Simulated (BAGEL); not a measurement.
# SiH4O4 (orthosilicic acid): HF/3-21G (density fitting with qzvpp-jkfit)

Aim: the vertical singlet–triplet gap of SiH4O4 (orthosilicic acid) at HF/3-21G (density fitting with qzvpp-jkfit), from 2 runs. 

The calculation is run with BAGEL 1.2.2.

2 further runs of the same task are left out: 2 set aside as unsound or not needed.

## 1. Starting point

SiH4O4: 9 atoms, total charge 0, spin state singlet. SMILES: `O[Si](O)(O)O`. The coordinates come from a GFN2-xTB relaxation. This is one conformer, not always the lowest.

Bond lengths: O1–Si2 1.625 Å, Si2–O3 1.625 Å, Si2–O4 1.625 Å, Si2–O5 1.625 Å, O1–H6 0.952 Å, O3–H7 0.952 Å, O4–H8 0.953 Å, O5–H9 0.953 Å. Angles: O1–Si2–O3 106.6°, O1–Si2–O4 115.4°, O1–Si2–O5 106.6°, O3–Si2–O4 106.5°, O3–Si2–O5 115.4°, O4–Si2–O5 106.7°, Si2–O1–H6 118.4°, Si2–O3–H7 118.4°, Si2–O4–H8 118.3°, Si2–O5–H9 118.4°.

## 2. A single-point energy at HF/3-21G (density fitting with qzvpp-jkfit)

Input file input.json:

```json
{ "bagel": [

{
  "title": "molecule",
  "basis": "3-21g",
  "df_basis": "qzvpp-jkfit",
  "angstrom": true,
  "geometry": [
    { "atom": "O", "xyz": [      -0.960680,       0.770670,      -1.060770 ] },
    { "atom": "Si", "xyz": [      -0.000310,       0.000160,      -0.000690 ] },
    { "atom": "O", "xyz": [       1.525760,       0.426230,      -0.361450 ] },
    { "atom": "O", "xyz": [      -0.054170,      -1.622850,      -0.062300 ] },
    { "atom": "O", "xyz": [      -0.510160,       0.427770,       1.481370 ] },
    { "atom": "H", "xyz": [      -0.703210,       0.783950,      -1.977580 ] },
    { "atom": "H", "xyz": [       2.239320,      -0.064240,       0.035270 ] },
    { "atom": "H", "xyz": [      -0.814090,      -2.064170,       0.305170 ] },
    { "atom": "H", "xyz": [      -0.722460,       1.342490,       1.640990 ] }
  ]
},

{ "title": "hf" },

{ "title": "print", "file": "orbitals.molden", "orbitals": true }

]}
```

The run is started by

```
$ BAGEL_NUM_THREADS=1 BAGEL input.json > input.out
```

The program printed:

```text
* using 1 threads per process

  ===============================================================
  ===============================================================

  *** Geometry ***

  { "atom" : "O", "xyz" : [     -1.815422,      1.456355,     -2.004565 ] },
  { "atom" : "Si", "xyz" : [     -0.000586,      0.000302,     -0.001304 ] },
  { "atom" : "O", "xyz" : [      2.883269,      0.805458,     -0.683042 ] },
  { "atom" : "O", "xyz" : [     -0.102366,     -3.066742,     -0.117730 ] },
  { "atom" : "O", "xyz" : [     -0.964063,      0.808368,      2.799384 ] },
  { "atom" : "H", "xyz" : [     -1.328874,      1.481451,     -3.737085 ] },
  { "atom" : "H", "xyz" : [      4.231702,     -0.121396,      0.066651 ] },
  { "atom" : "H", "xyz" : [     -1.538407,     -3.900716,      0.576688 ] },
  { "atom" : "H", "xyz" : [     -1.365252,      2.536938,      3.101022 ] },

  Number of auxiliary basis functions:      508

  Since a DF basis is specified, we compute 2- and 3-index integrals:
    o Being stored without compression. Storage requirement is 0.013 GB

  Number of basis functions:       57
  Number of electrons      :       50

    * METHOD: MOLECULE                             0.53

  *** RHF ***

  === Nuclear Repulsion ===
   270.7826518771

      * DIIS with orbital gradients will be used.

  === RHF iteration (3-21g) ===
      0       -587.45062595          0.03450862           0.12
      1       -587.65702674          0.01739715           0.11
      2       -587.71961995          0.00102710           0.08
      3       -587.72012189          0.00014202           0.09
      4       -587.72013573          0.00002702           0.09
      5       -587.72013625          0.00000510           0.10
      6       -587.72013627          0.00000184           0.09
      7       -587.72013627          0.00000065           0.10
      8       -587.72013627          0.00000019           0.11
      9       -587.72013627          0.00000006           0.11
     10       -587.72013627          0.00000001           0.09
     11       -587.72013627          0.00000000           0.10
    * SCF iteration converged.

    * Permanent dipole moment:
           (    0.003266,     0.004326,    -0.006407) a.u.

    * METHOD: HF                                   1.46

    * METHOD: PRINT                                0.01

  ===============================================================
```

It took 2.4 s on 1 thread of Intel Xeon at 2.50GHz (Skylake/Cascade Lake), shared host.

## 3. The triplet at the same level

Input file hf.json:

```json
{ "bagel": [

{
  "title": "molecule",
  "basis": "3-21g",
  "df_basis": "qzvpp-jkfit",
  "angstrom": "true",
  "geometry": [
    { "atom": "O", "xyz": [   -0.960680,    0.770670,   -1.060770 ] },
    { "atom": "Si", "xyz": [   -0.000310,    0.000160,   -0.000690 ] },
    { "atom": "O", "xyz": [    1.525760,    0.426230,   -0.361450 ] },
    { "atom": "O", "xyz": [   -0.054170,   -1.622850,   -0.062300 ] },
    { "atom": "O", "xyz": [   -0.510160,    0.427770,    1.481370 ] },
    { "atom": "H", "xyz": [   -0.703210,    0.783950,   -1.977580 ] },
    { "atom": "H", "xyz": [    2.239320,   -0.064240,    0.035270 ] },
    { "atom": "H", "xyz": [   -0.814090,   -2.064170,    0.305170 ] },
    { "atom": "H", "xyz": [   -0.722460,    1.342490,    1.640990 ] }
  ]
},
{ "title": "uhf", "nopen": 2 },
{ "title": "print", "file": "orbitals.molden", "orbitals": "true" }

]}
```

The run is started by

```
$ BAGEL_NUM_THREADS=1 BAGEL hf.json > hf.out
```

The program printed:

```text
* using 1 threads per process

  ===============================================================
  ===============================================================

  *** Geometry ***

  { "atom" : "O", "xyz" : [     -1.815422,      1.456355,     -2.004565 ] },
  { "atom" : "Si", "xyz" : [     -0.000586,      0.000302,     -0.001304 ] },
  { "atom" : "O", "xyz" : [      2.883269,      0.805458,     -0.683042 ] },
  { "atom" : "O", "xyz" : [     -0.102366,     -3.066742,     -0.117730 ] },
  { "atom" : "O", "xyz" : [     -0.964063,      0.808368,      2.799384 ] },
  { "atom" : "H", "xyz" : [     -1.328874,      1.481451,     -3.737085 ] },
  { "atom" : "H", "xyz" : [      4.231702,     -0.121396,      0.066651 ] },
  { "atom" : "H", "xyz" : [     -1.538407,     -3.900716,      0.576688 ] },
  { "atom" : "H", "xyz" : [     -1.365252,      2.536938,      3.101022 ] },

  Number of auxiliary basis functions:      508

  Since a DF basis is specified, we compute 2- and 3-index integrals:
    o Being stored without compression. Storage requirement is 0.013 GB

  Number of basis functions:       57
  Number of electrons      :       50

    * METHOD: MOLECULE                             0.57

  *** Open-shell HF ***

  === Nuclear Repulsion ===
   270.7826518771

      * DIIS with orbital gradients will be used.

  === UHF iteration (3-21g) ===
      0       -587.08978859          0.05874728           0.22
      1       -587.26845947          0.03204092           0.24
      2       -587.31639077          0.01881828           0.20
      3       -587.33816221          0.00200549           0.21
      4       -587.34191094          0.00142234           0.21
      5       -587.34476911          0.00079588           0.24
      6       -587.34554876          0.00044299           0.23
      7       -587.34580219          0.00028929           0.23
      8       -587.34591819          0.00021724           0.22
      9       -587.34598798          0.00025759           0.22
     10       -587.34600824          0.00026671           0.26
     11       -587.34598558          0.00018621           0.25
     12       -587.34600849          0.00010953           0.25
     13       -587.34602033          0.00005172           0.22
     14       -587.34602148          0.00001946           0.22
     15       -587.34602197          0.00002111           0.21
     16       -587.34602192          0.00001524           0.25
     17       -587.34602194          0.00001440           0.21
     18       -587.34602187          0.00000692           0.21
     19       -587.34602185          0.00000349           0.27
     20       -587.34602185          0.00000149           0.35
     21       -587.34602185          0.00000084           0.32
     22       -587.34602185          0.00000048           0.38
     23       -587.34602185          0.00000035           0.35
     24       -587.34602185          0.00000028           0.29
     25       -587.34602185          0.00000018           0.25
     26       -587.34602185          0.00000007           0.27
     27       -587.34602185          0.00000003           0.28
     28       -587.34602185          0.00000002           0.27
     29       -587.34602185          0.00000002           0.22
     30       -587.34602185          0.00000002           0.23
     31       -587.34602185          0.00000002           0.23
     32       -587.34602185          0.00000002           0.23
     33       -587.34602185          0.00000002           0.28
     34       -587.34602185          0.00000001           0.27
    * SCF iteration converged.

    * S^2 (UHF) is 2.0357

    * Permanent dipole moment:
           (    0.083498,     0.076684,     0.093441) a.u.

    * METHOD: UHF                                  9.15

    * METHOD: PRINT                                0.01

  ===============================================================
```

Run time: 11 s. Hardware: 1 thread of Intel Xeon at 2.50GHz (Skylake/Cascade Lake), shared host.

## 4. Results

Level: HF/3-21G (density fitting with qzvpp-jkfit).

| quantity | value |
| --- | --- |
| singlet: total energy | -587.72014 Eh |
| singlet: dipole moment | 0.02 D |
| singlet: HOMO energy | -13.33 eV |
| singlet: LUMO energy | 5.68 eV |
| singlet: HOMO–LUMO gap | 19.01 eV |
| triplet: total energy | -587.34602 Eh |
| triplet: dipole moment | 0.37 D |
| triplet: ⟨S²⟩ | 2.036 |
| vertical energy of the triplet above the singlet | 10.180 eV |

What this shows: At this shape the triplet lies 10.18 eV (235 kcal/mol) above the singlet.
